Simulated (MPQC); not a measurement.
**SeO (Selenium monoxide): a chain of runs**

Aim: a single-point energy (triplet SeO, UKMLYP/pcseg-1), then a single-point energy (doublet SeO+, UKMLYP/pcseg-1), then the energy (triplet SeO, UKMLYP/pcseg-1), then the energy (triplet SeO, UKMLYP/pcseg-1), then the energy (triplet SeO, UKMLYP/pcseg-1), then the energy (triplet SeO, UKMLYP/pcseg-1) of OSe. The setting varied is the integration grid. 

The calculation is run with MPQC 2.3.1.

8 further runs of the same task are left out: 1 that didn't finish, 7 set aside as unsound or not needed. Runs told in other sessions of the task aren't counted.

## 1. The system as given

SeO has 2 atoms, charge 0, and is taken as a triplet. As SMILES, `O=[Se]`. Geometry: a GFN2-xTB relaxation, a rough one for these elements and not checked as a minimum.

Bond lengths: O1–Se2 1.604 Å.

## 2. A single-point energy at UKMLYP/pcseg-1 (run 1)

File job.in:

```
molecule<Molecule>: (
   symmetry = c1
   unit = angstrom
   { atoms geometry } = {
      O  [ 0.000000     0.000000     0.000000 ]
      Se [ 0.000000     0.000000     1.604210 ]
   }
)
basis<GaussianBasisSet>: (
   name = "pcseg-1"
   molecule = $:molecule
   basisdir = "."
   puream = yes
)
mpqc: (
   checkpoint = no
   savestate = no
   restart = no
   do_energy = yes
   do_gradient = no
   optimize = no
   mole<UKS>: (
      molecule = $:molecule
      basis = $:basis
      total_charge = 0
      multiplicity = 3
      memory = 1000000000
      print_evals = yes
      maxiter = 70
      value_accuracy = 1e-08
      functional<StdDenFunctional>: ( name = "KMLYP" )
      integrator<RadialAngularIntegrator>: ( grid = coarse )
      guess_wavefunction<UHF>: (
         molecule = $:molecule
         total_charge = 0
         multiplicity = 3
         memory = 1000000000
         value_accuracy = 1e-3
         basis<GaussianBasisSet>: (
            name = "3-21G"
            molecule = $:molecule
         )
      )
   )
)
```

The basis set pcseg-1 is read from a file made from the Basis Set Exchange's data (not shown).

On the command line:

```console
$ mpqc -o job.out job.in
```

Output:

```text
MPQC: Massively Parallel Quantum Chemistry
[...]
      USCF::init: total charge = 0
[...]
      iter     1 energy = -2455.1894978543 delta = 5.01364e-01
[...]
  WARNING: BeckeIntegrationWeight usually uses the atomic maximum
           probability radius, however this is not available for
[...]
  Integrated electron density error = 0.006616915296
  iter     1 energy = -2474.7882726766 delta = 3.81132e-01
[...]
  Integrated electron density error = 0.001507768119
  iter    30 energy = -2475.2427700213 delta = 2.22577e-08
  Integrated electron density error = 0.001507768093
  iter    31 energy = -2475.2427700216 delta = 1.34548e-08
  Integrated electron density error = 0.001507768089
  iter    32 energy = -2475.2427700215 delta = 1.58734e-08
  Integrated electron density error = 0.001507768060
  iter    33 energy = -2475.2427700216 delta = 3.54017e-08
[...]
  <S^2>      = 2.015249
  total scf energy = -2475.2427700216
Value of the MolecularEnergy: -2475.2427700216
[...]
        symmetry = c1
[...]
        nbasis = 41
[...]
      nalpha = 22
      nbeta = 20
[...]
```

Wall time 9 s (1 thread of Arm Neoverse N1, shared host); peak memory 0.082 GiB.

## 3. The doublet cation: a single-point energy at UKMLYP/pcseg-1 (run 2)

Edit job.in of step 2 so:

```diff
@@ -24,4 +24,4 @@
       basis = $:basis
-      total_charge = 0
-      multiplicity = 3
+      total_charge = 1
+      multiplicity = 2
       memory = 1000000000
@@ -34,4 +34,4 @@
          molecule = $:molecule
-         total_charge = 0
-         multiplicity = 3
+         total_charge = 1
+         multiplicity = 2
          memory = 1000000000
```

The basis set pcseg-1 is read from a file made from the Basis Set Exchange's data (not shown).

On the command line:

```console
$ mpqc -o job.out job.in
```

Output:

```text
MPQC: Massively Parallel Quantum Chemistry
                                   Version 2.3.1

  Using IntegralV3 by default for molecular integrals evaluation

      USCF::init: total charge = 1

      alpha = [ 21 ]
      beta  = [ 20 ]

  USCF::init: total charge = 1

  alpha = [ 21 ]
  beta  = [ 20 ]

  Molecular formula OSe

  MPQC options:
    matrixkit     = <ReplSCMatrixKit>
    restart       = no
    checkpoint    = no
    savestate     = no
    do_energy     = yes
    do_gradient   = no
    optimize      = no
    write_pdb     = no
    print_mole    = yes
    print_timings = yes

  SCF::compute: energy accuracy = 1.0000000e-08

  nuclear repulsion energy =   89.7240459341

  Projecting guess wavefunction into the present basis set

[... 11 lines left out ...]
      iter     1 energy = -2450.5090405604 delta = 4.84067e-01
[... 6 lines left out ...]
      iter     8 energy = -2462.5049300103 delta = 1.61996e-03
[... 29 lines left out ...]
  Integrated electron density error = 0.007967384676
[... 6 lines left out ...]
  iter     6 energy = -2474.8364405616 delta = 5.31135e-04
[... 6 lines left out ...]
  Integrated electron density error = 0.001295119782
[... 7 lines left out ...]
  iter    63 energy = -2474.8364730448 delta = 7.79063e-06
[... 2 lines left out ...]
  Integrated electron density error = 0.001295869847
[... 1 line left out ...]
  Integrated electron density error = 0.001295595919
[... 1 line left out ...]
  Integrated electron density error = 0.001296056764
[... 1 line left out ...]
  Integrated electron density error = 0.001296209538
[... 1 line left out ...]
  Integrated electron density error = 0.001296407201
[... 1 line left out ...]
  Integrated electron density error = 0.001296295205
  iter    70 energy = -2474.8364620629 delta = 8.93962e-06
[... 1 line left out ...]
  <S^2>exact = 0.750000
  <S^2>      = 0.756238

  total scf energy = -2474.8364620629
ERROR: SC EXCEPTION RAISED:
terminate called after throwing an instance of 'sc::ToleranceExceeded'
```

Run time: 18 s. Hardware: 1 thread of Arm Neoverse N1, shared host; peak memory 0.21 GiB.

The run stopped without converging.

Run 3 isn't shown in full; the table further down has it.

## 4. A single-point energy at UKMLYP/pcseg-1 (run 4)

Edit job.in of step 3 so:

```diff
@@ -24,4 +24,4 @@
       basis = $:basis
-      total_charge = 1
-      multiplicity = 2
+      total_charge = 0
+      multiplicity = 3
       memory = 1000000000
@@ -31,7 +31,7 @@
       functional<StdDenFunctional>: ( name = "KMLYP" )
-      integrator<RadialAngularIntegrator>: ( grid = coarse )
+      integrator<RadialAngularIntegrator>: ( grid = fine )
       guess_wavefunction<UHF>: (
          molecule = $:molecule
-         total_charge = 1
-         multiplicity = 2
+         total_charge = 0
+         multiplicity = 3
          memory = 1000000000
```

The basis set pcseg-1 is read from a file made from the Basis Set Exchange's data (not shown).

On the command line:

```console
$ mpqc -o job.out job.in
```

Output:

```text
MPQC: Massively Parallel Quantum Chemistry
[...]
      USCF::init: total charge = 0
[...]
      iter     1 energy = -2455.1894978543 delta = 5.01364e-01
[...]
  WARNING: BeckeIntegrationWeight usually uses the atomic maximum
           probability radius, however this is not available for
[...]
  Integrated electron density error = 0.006616915296
  iter     1 energy = -2474.7882726766 delta = 3.81132e-01
[...]
  Integrated electron density error = 0.000164878154
  iter    32 energy = -2475.2429218163 delta = 3.17262e-08
  Integrated electron density error = 0.000164878162
  iter    33 energy = -2475.2429218163 delta = 2.01896e-08
  Integrated electron density error = 0.000164878160
  iter    34 energy = -2475.2429218163 delta = 2.44780e-08
  Integrated electron density error = 0.000164878165
  iter    35 energy = -2475.2429218163 delta = 4.94740e-08
[...]
  <S^2>      = 2.015267
  total scf energy = -2475.2429218163
Value of the MolecularEnergy: -2475.2429218163
[...]
        symmetry = c1
[...]
        nbasis = 41
[...]
      nalpha = 22
      nbeta = 20
[...]
```

Run time: 22 s. Hardware: 1 thread of Arm Neoverse N1, shared host; peak memory 0.21 GiB.

Run 5 isn't shown in full; the table further down has it.

## 5. The energy at UKMLYP/pcseg-1 (run 6)

Edit job.in of step 4 so:

```diff
@@ -31,3 +31,3 @@
       functional<StdDenFunctional>: ( name = "KMLYP" )
-      integrator<RadialAngularIntegrator>: ( grid = fine )
+      integrator<RadialAngularIntegrator>: ( grid = ultrafine )
       guess_wavefunction<UHF>: (
```

The basis set pcseg-1 is read from a file made from the Basis Set Exchange's data (not shown).

On the command line:

```console
$ mpqc -o job.out job.in
```

Output:

```text
MPQC: Massively Parallel Quantum Chemistry
[...]
      USCF::init: total charge = 0
[...]
      iter     1 energy = -2455.1894978543 delta = 5.01364e-01
[...]
  WARNING: BeckeIntegrationWeight usually uses the atomic maximum
           probability radius, however this is not available for
[...]
  Integrated electron density error = 0.006616915296
  iter     1 energy = -2474.7882726766 delta = 3.81132e-01
[...]
  Integrated electron density error = -0.000000112807
  iter    28 energy = -2475.2427877513 delta = 2.21177e-08
  Integrated electron density error = -0.000000112805
  iter    29 energy = -2475.2427877513 delta = 2.83579e-08
  Integrated electron density error = -0.000000112804
  iter    30 energy = -2475.2427877513 delta = 2.91946e-08
  Integrated electron density error = -0.000000112804
  iter    31 energy = -2475.2427877512 delta = 6.40976e-08
[...]
  <S^2>      = 2.015265
  total scf energy = -2475.2427877512
Value of the MolecularEnergy: -2475.2427877512
[...]
        symmetry = c1
[...]
        nbasis = 41
[...]
      nalpha = 22
      nbeta = 20
[...]
```

It took 57 s on 1 thread of Arm Neoverse N1, shared host; peak memory 0.21 GiB.

## 6. The series

| run | integration grid | partner | energy (Eh) | ⟨S²⟩ | wall time |
| --- | --- | --- | --- | --- | --- |
| 1 | coarse | base | -2475.242770 | 2.015 | 9 s |
| 2 | coarse | cation | not converged | – | 18 s |
| 3 | medium | base | -2475.241735 | 2.015 | 14 s |
| 4 | fine | base | -2475.242922 | 2.015 | 22 s |
| 5 | xfine | base | -2475.242789 | 2.015 | 38 s |
| 6 | ultrafine | base | -2475.242788 | 2.015 | 57 s |

Convergence of the total energy of triplet SeO with the integration grid, against the last point:

```
integration grid  from the last (mEh)  wall time
          coarse               +0.018        9 s
          medium               +1.053       14 s
            fine               -0.134       22 s
           xfine               -0.001       38 s
       ultrafine               +0.000       57 s
```

## 7. What came out

| quantity | value |
| --- | --- |
| run 6, UKMLYP/pcseg-1: total energy | -2475.24279 Eh |
| run 6, UKMLYP/pcseg-1: ⟨S²⟩ | 2.015 |

What this shows: For the total energy of triplet SeO to stay within 1 mEh of the last point, fine is the first point of the series from which all later ones do (22 s against 57 s). For the total energy of triplet SeO to stay within 0.1 mEh of the last point, xfine is the first point of the series from which all later ones do (38 s against 57 s). Over the runs the total energy spans 0.032 eV. All runs together took 2.6 min, the longest 57 s. 1 of the 6 runs did not end normally.
